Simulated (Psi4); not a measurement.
# CdF2 (SMILES [F][Cd][F]): BLYP/def2-TZVP (core potential)

Aim: the vertical ionisation energy of CdF2 at BLYP/def2-TZVP (core potential), from 2 runs. 

The calculation is run with Psi4 1.11.

3 further runs of the same task are left out: 3 that didn't finish.

### Step 1. The structure to begin with

The species is CdF2 (3 atoms), meant as a singlet with charge 0. SMILES: `[F][Cd][F]`. Geometry: a GFN1-xTB relaxation, a rough one for these elements and not checked as a minimum.

Bond lengths: Cd1–F2 1.843 Å, Cd1–F3 1.842 Å. Angles: F2–Cd1–F3 178.8°.

### Step 2. Energy and gradient at BLYP/def2-TZVP (core potential)

job.dat

```
memory 1600 MB

molecule geom {
  0 1
  Cd    -0.02176964    -0.01250999    -0.00102045
  F     -0.02067360    -0.03284344     3.48170700
  F      0.04244325     0.04537232    -3.48068655
  units au
  symmetry c1
}

set globals {
  basis                def2-TZVP
  puream               true
  e_convergence        1e-09
  d_convergence        1e-08
  scf_type             pk
  dft_radial_points    99
  dft_spherical_points 590
}

E, wfn = gradient('blyp', return_wfn=True)
oeprop(wfn, 'WIBERG_LOWDIN_INDICES', 'DIPOLE', 'MAYER_INDICES')
print_variables()
```

Command:

```
$ psi4 -i job.dat -o job.out -n 1
```

job.out:

```text
[...]
    !!!  WARNING: ECP capability is in beta. Please check occupations closely.  !!!
[...]
  Running in c1 symmetry.
[...]
  Nuclear repulsion =  115.028609482881691
[...]
  Multiplicity = 1
[...]
  Nalpha       = 19
  Nbeta        = 19
[...]
    Number of basis functions: 102
[...]
   @RKS iter   1:  -367.24739134865047   -6.76313e-01   8.84652e-03 DIIS/ADIIS
[...]
   @RKS iter  12:  -367.51453086536418   -2.27374e-13   1.08566e-09 DIIS
[...]
    Orbital Energies [Eh]
    ---------------------
    Doubly Occupied:
       1A    -24.240603     2A    -24.240451     3A     -4.036229
       4A     -2.584228     5A     -2.583771     6A     -2.583769
       7A     -1.026855     8A     -1.011711     9A     -0.527111
      10A     -0.509637    11A     -0.509631    12A     -0.496990
      13A     -0.496990    14A     -0.353514    15A     -0.339612
      16A     -0.327548    17A     -0.327525    18A     -0.299116
      19A     -0.299109
[...]
  @RKS Final Energy:  -367.51453086536418
   => Energetics <=
    Nuclear Repulsion Energy =            115.0286094828816914
    One-Electron Energy =                -805.6183262868917154
    Two-Electron Energy =                 359.4641764722337598
    DFT Exchange-Correlation Energy =     -36.3889905335879718
    Empirical Dispersion Energy =           0.0000000000000000
    VV10 Nonlocal Energy =                  0.0000000000000000
    Total Energy =                       -367.5145308653641791
[...]
  -Total Gradient:
     Atom            X                  Y                   Z
    ------   -----------------  -----------------  -----------------
       1       -0.000065834393    -0.000694529438    -0.000000000000
       2       -0.000660107864    -0.050792977471     0.000000000001
       3        0.000724098249     0.051487778874    -0.000000000001
[...]
 Multipole Moments:
 ------------------------------------------------------------------------------------
     Multipole            Electronic (a.u.)      Nuclear  (a.u.)        Total (a.u.)
 ------------------------------------------------------------------------------------
 L = 1.  Multiply by 2.5417464519 to convert [e a0] to [Debye]
 Dipole X            :          0.3509393           -0.3199633            0.0309759
 Dipole Y            :         -0.0151478            0.0130026           -0.0021452
 Dipole Z            :          0.0000000            0.0000000            0.0000000
 Magnitude           :                                                    0.0310501
[...]
```

It took 9.9 s on 1 thread of AMD EPYC 9R45 (Zen 5), shared host; peak memory 0.6 GiB.

### Step 3. The doublet cation: the energy at UBLYP/def2-TZVP (core potential)

run.py

```python
import psi4

psi4.set_memory('1600 MB')
psi4.set_num_threads(1)
psi4.set_output_file('run.log', False)

molecule = psi4.geometry("""
1 2
Cd    -0.011520    -0.006620    -0.000540
F     -0.010940    -0.017380     1.842440
F      0.022460     0.024010    -1.841900
units angstrom
symmetry c1
""")

psi4.set_options({
    'basis': 'def2-TZVP',
    'reference': 'uks',
    'puream': True,
    'e_convergence': 1e-09,
    'd_convergence': 1e-08,
    'scf_type': 'pk',
    'dft_radial_points': 99,
    'dft_spherical_points': 590,
    'maxiter': 200,
})

e_tot, wfn = psi4.energy("blyp", return_wfn=True)
print(f'total energy {e_tot:.8f} hartree = {e_tot * 27.211386:.5f} eV')
```

Command:

```
$ python run.py
```

run.log:

```text
[...]
    !!!  WARNING: ECP capability is in beta. Please check occupations closely.  !!!
[...]
  Running in c1 symmetry.
[...]
  Nuclear repulsion =  115.028609430506620
[...]
  Multiplicity = 2
[...]
  Nalpha       = 19
  Nbeta        = 18
[...]
    Number of basis functions: 102
[...]
   @UKS iter   1:  -366.84510258001120   -1.64454e-01   7.11990e-03 DIIS/ADIIS
[...]
   @UKS iter 149:  -367.06895253375245   -4.77485e-12   4.77511e-09 DIIS
[...]
   @S^2 Observed:                7.531983007E-01
[...]
    Orbital Energies [Eh]
    ---------------------
    Alpha Occupied:
       1A    -24.594612     2A    -24.594526     3A     -4.331137
       4A     -2.882238     5A     -2.880519     6A     -2.872556
       7A     -1.363413     8A     -1.349614     9A     -0.828905
      10A     -0.812129    11A     -0.801281    12A     -0.783629
      13A     -0.783595    14A     -0.680128    15A     -0.670490
      16A     -0.651400    17A     -0.641327    18A     -0.633526
      19A     -0.614486
    Alpha Virtual:
      20A     -0.368578    21A     -0.264818    22A     -0.259508
      23A     -0.159091    24A     -0.085631    25A     -0.007962
[...]
  @UKS Final Energy:  -367.06895253375245
   => Energetics <=
    Nuclear Repulsion Energy =            115.0286094305066200
    One-Electron Energy =                -793.9176924330181464
    Two-Electron Energy =                 347.8335766132214530
    DFT Exchange-Correlation Energy =     -36.0134461444624066
    Empirical Dispersion Energy =           0.0000000000000000
    VV10 Nonlocal Energy =                  0.0000000000000000
    Total Energy =                       -367.0689525337524515
[...]
 Multipole Moments:
 ------------------------------------------------------------------------------------
     Multipole            Electronic (a.u.)      Nuclear  (a.u.)        Total (a.u.)
 ------------------------------------------------------------------------------------
 L = 1.  Multiply by 2.5417464519 to convert [e a0] to [Debye]
 Dipole X            :          0.3398363           -0.3199634            0.0198730
 Dipole Y            :         -0.0126704            0.0130026            0.0003322
 Dipole Z            :          0.0000000            0.0000000            0.0000000
 Magnitude           :                                                    0.0198758
[...]
```

On the terminal:

```text
total energy -367.06895253 hartree = -9988.45496 eV
```

Wall time 74 s (1 thread of AMD EPYC 9R45 (Zen 5), shared host); peak memory 0.6 GiB.

### Step 4. Summary of results

At BLYP/def2-TZVP (core potential):

```
                                          quantity          value
                        singlet CdF2: total energy  -367.51453 Eh
                       singlet CdF2: dipole moment         0.08 D
                         singlet CdF2: HOMO energy       -8.14 eV
                         singlet CdF2: LUMO energy       -2.85 eV
                       singlet CdF2: HOMO–LUMO gap        5.29 eV
            singlet CdF2: largest force on an atom     2.648 eV/Å
                      doublet cation: total energy  -367.06895 Eh
doublet cation: HOMO energy (highest over α and β)      -16.39 eV
 doublet cation: LUMO energy (lowest over α and β)      -16.16 eV
                              doublet cation: ⟨S²⟩          0.753
vertical ionisation energy (to the doublet cation)      12.125 eV
```

What this shows: The vertical ionisation energy comes to 12.12 eV (1170 kJ/mol). The largest force (singlet CdF2) is 2.65 eV/Å: the shape isn't a stationary point for this species at this level. −ε(HOMO) before ionisation, 8.14 eV, is 3.99 eV below this ionisation energy.
